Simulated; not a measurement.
# AlGa: one candidate of a structure search, part 2 of 2

Aim: relax a trial structure of AlGa and see where it ends.

DFT PBE, scalar-relativistic, plane waves, PAW.

### 5 Results

The summary covers parts 1 to 2. Changes of volume or cell count from the first structure of part 1.

| quantity | value |
| --- | --- |
| symmetry at the end (tolerance 0.05 Å) | space group Fm-3m (No. 225) |
| conventional cell | a = 5.389 Å, b = 5.389 Å, c = 5.389 Å, α = 90.00°, β = 90.00°, γ = 90.00° |
| volume | 19.57 Å³/atom |
| energy over the elements | +0.19 eV/atom |
| gap on the mesh | none (metal) |

What this shows: The space group Fm-3m (No. 225) is kept, and the volume per atom grows by 15.5 % from the first guess. The formation energy is positive, so the separate elements lie lower. No finished test with a distortion of lower symmetry is shown, so the end may be a saddle point.

Cost: 3 of the runs behind this (inputs of 2 atoms) needed 0.82 to 17 s of wall time each, on one thread of Intel Xeon Platinum 8259CL (Skylake/Cascade Lake). The hosts were shared with other jobs. The program was a development build.
